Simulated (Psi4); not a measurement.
**CAM-B3LYP/aug-cc-pVDZ run of [SiF3]− (SMILES F[Si-](F)F)**

What is the vertical singlet–triplet gap of [SiF3]− at CAM-B3LYP/aug-cc-pVDZ? 

The calculation is run with Psi4 1.11.

## Step 1: The structure to begin with

[SiF3]−: 4 atoms, total charge -1, spin state singlet. As SMILES, `F[Si-](F)F`. Geometry: relaxed at GFN2-xTB.

Bond lengths: Si1–F2 1.693 Å, Si1–F3 1.696 Å, Si1–F4 1.697 Å. Angles: F2–Si1–F3 93.7°, F2–Si1–F4 93.6°, F3–Si1–F4 93.7°.

## Step 2: Energy and gradient at CAM-B3LYP/aug-cc-pVDZ

calc.inp reads:

```
memory 1.6 GB

molecule {
  -1 1
  Si
  F 1 1.693461
  F 1 1.695855 2 93.73622
  F 1 1.696936 2 93.64187 3 93.9837
  units angstrom
  symmetry c1
}

set globals {
  reference            rks
  puream               true
  e_convergence        1e-09
  d_convergence        1e-08
  scf_type             pk
  dft_radial_points    99
  dft_spherical_points 590
}

E, wfn = gradient('cam-b3lyp/aug-cc-pVDZ', return_wfn=True)
```

On the command line:

```sh
$ psi4 -n 1 calc.inp calc.out
```

calc.out:

```text
[...]
  Running in c1 symmetry.
[...]
  Nuclear repulsion =  169.961183804662738
[...]
  Multiplicity = 1
[...]
  Nalpha       = 21
  Nbeta        = 21
[...]
    Number of basis functions: 96
[...]
   @RKS iter   1:  -589.04398756598243   -8.14266e-01   7.44972e-03 DIIS/ADIIS
[...]
   @RKS iter  11:  -589.22813951209673   -3.75167e-12   6.66140e-09 DIIS
[...]
    Orbital Energies [Eh]
    ---------------------
    Doubly Occupied:
       1A    -66.075815     2A    -24.547874     3A    -24.547492
       4A    -24.547197     5A     -5.205953     6A     -3.566622
       7A     -3.566611     8A     -3.561208     9A     -1.054437
      10A     -1.023929    11A     -1.023310    12A     -0.421773
      13A     -0.336992    14A     -0.336765    15A     -0.313638
      16A     -0.289046    17A     -0.288915    18A     -0.254959
      19A     -0.254649    20A     -0.246025    21A     -0.093905
[...]
  @RKS Final Energy:  -589.22813951209673
   => Energetics <=
    Nuclear Repulsion Energy =            169.9611838046627383
    One-Electron Energy =               -1168.0205928471971220
    Two-Electron Energy =                 448.3260637068553933
    DFT Exchange-Correlation Energy =     -39.4947941764176775
    Empirical Dispersion Energy =           0.0000000000000000
    VV10 Nonlocal Energy =                  0.0000000000000000
    Total Energy =                       -589.2281395120967318
[...]
 Multipole Moments:
 ------------------------------------------------------------------------------------
     Multipole            Electronic (a.u.)      Nuclear  (a.u.)        Total (a.u.)
 ------------------------------------------------------------------------------------
 L = 1.  Multiply by 2.5417464519 to convert [e a0] to [Debye]
 Dipole X            :          0.6107737           -0.5329641            0.0778095
 Dipole Y            :          0.5725090           -0.4967418            0.0757672
 Dipole Z            :          0.5413526           -0.4653734            0.0759793
 Magnitude           :                                                    0.1325437
[...]
  -Total Gradient:
     Atom            X                  Y                   Z
    ------   -----------------  -----------------  -----------------
       1        0.000595598305     0.001053518779     0.001824327372
       2        0.004272244858     0.003848600566    -0.010904926419
       3        0.004105800269    -0.009672821084     0.004544033068
       4       -0.008974657623     0.004780085162     0.004565189009
[...]
```

It took 55 s on 1 thread of Intel Xeon Platinum 8259CL at 2.50GHz (Skylake/Cascade Lake), shared host; peak memory 0.81 GiB.

## Step 3: The triplet: a single-point energy at UCAM-B3LYP/aug-cc-pVDZ

calc.dat reads:

```
memory 1.6 GB

molecule {
  -1 3
  Si    -0.004470     0.005770     0.685050
  F      1.428310    -0.030960    -0.216950
  F     -0.687310     1.250250    -0.242810
  F     -0.736530    -1.225060    -0.225300
  symmetry c1
}

set basis aug-cc-pVDZ
set reference uks
set puream true
set e_convergence 1e-09
set d_convergence 1e-08
set scf_type pk
set dft_radial_points 99
set dft_spherical_points 590
set maxiter 200

e_tot, wfn = energy("cam-b3lyp", return_wfn=True)
oeprop(wfn, "MULLIKEN_CHARGES", "LOWDIN_CHARGES", "MAYER_INDICES", title="CAM-B3LYP")
```

On the command line:

```sh
$ psi4 -n 1 calc.dat calc.out
```

calc.out (excerpt; [...] marks lines left out):

```text
[...]
  Running in c1 symmetry.
[...]
  Nuclear repulsion =  169.961163950126291
[...]
  Multiplicity = 3
[...]
  Nalpha       = 22
  Nbeta        = 20
[...]
    Number of basis functions: 96
[...]
   @UKS iter   1:  -588.88079035625481   -6.51069e-01   7.38988e-03 DIIS/ADIIS
[...]
   @UKS iter  36:  -589.07618620615006    9.91804e-10   9.70173e-09 DIIS
[...]
   @S^2 Observed:                2.001834923E+00
[...]
  @UKS Final Energy:  -589.07618620615006
   => Energetics <=
    Nuclear Repulsion Energy =            169.9611639501262914
    One-Electron Energy =               -1165.2660333441299372
    Two-Electron Energy =                 445.6386352108564211
    DFT Exchange-Correlation Energy =     -39.4099520230028091
    Empirical Dispersion Energy =           0.0000000000000000
    VV10 Nonlocal Energy =                  0.0000000000000000
    Total Energy =                       -589.0761862061500551
[...]
 Multipole Moments:
 ------------------------------------------------------------------------------------
     Multipole            Electronic (a.u.)      Nuclear  (a.u.)        Total (a.u.)
 ------------------------------------------------------------------------------------
 L = 1.  Multiply by 2.5417464519 to convert [e a0] to [Debye]
 Dipole X            :         -0.1371943           -0.0056406           -0.1428350
 Dipole Y            :         -0.2016125            0.0072811           -0.1943314
 Dipole Z            :         -1.2714690            0.8644599           -0.4070091
 Magnitude           :                                                    0.4730993
[...]
  Mulliken Charges: (a.u.)
   Center  Symbol    Alpha    Beta     Spin     Total
       1    SI     7.64290  5.69605  1.94684  0.66105
       2     F     4.78041  4.77168  0.00873 -0.55208
       3     F     4.78292  4.77034  0.01258 -0.55326
       4     F     4.79378  4.76193  0.03185 -0.55571
   Total alpha = 22.00000, Total beta = 20.00000, Total charge = -1.00000
  Lowdin Charges: (a.u.)
   Center  Symbol    Alpha    Beta     Spin     Total
       1    SI     7.68430  6.12781  1.55649  0.18789
       2     F     4.76651  4.62618  0.14033 -0.39269
[...]
```

It took 78 s on 1 thread of Intel Xeon Platinum 8259CL at 2.50GHz (Skylake/Cascade Lake), shared host; peak memory 0.82 GiB.

## Step 4: Results

At CAM-B3LYP/aug-cc-pVDZ:

```
                                                      quantity          value
                                         singlet: total energy  -589.22814 Eh
                                          singlet: HOMO energy       -2.56 eV
                                          singlet: LUMO energy        4.40 eV
singlet: HOMO–LUMO gap (to an unbound level, set by the basis)        6.95 eV
                             singlet: largest force on an atom     0.634 eV/Å
                                         triplet: total energy  -589.07619 Eh
                   triplet: HOMO energy (highest over α and β)        1.14 eV
                                                 triplet: ⟨S²⟩          2.002
              vertical energy of the triplet above the singlet       4.135 eV
```

What this shows: At this shape the triplet lies 4.13 eV (399 kJ/mol) above the singlet. For an anion a state so high probably lies above electron detachment. The largest force (singlet) is 0.63 eV/Å: the shape isn't a stationary point for this species at this level. Mulliken charges (triplet) run from -0.56 on F4 to +0.66 on Si1; in a basis this large or diffuse they mean little. The HOMO (triplet) lies at positive energy, 1.14 eV; only total energies tell whether the electron is bound.
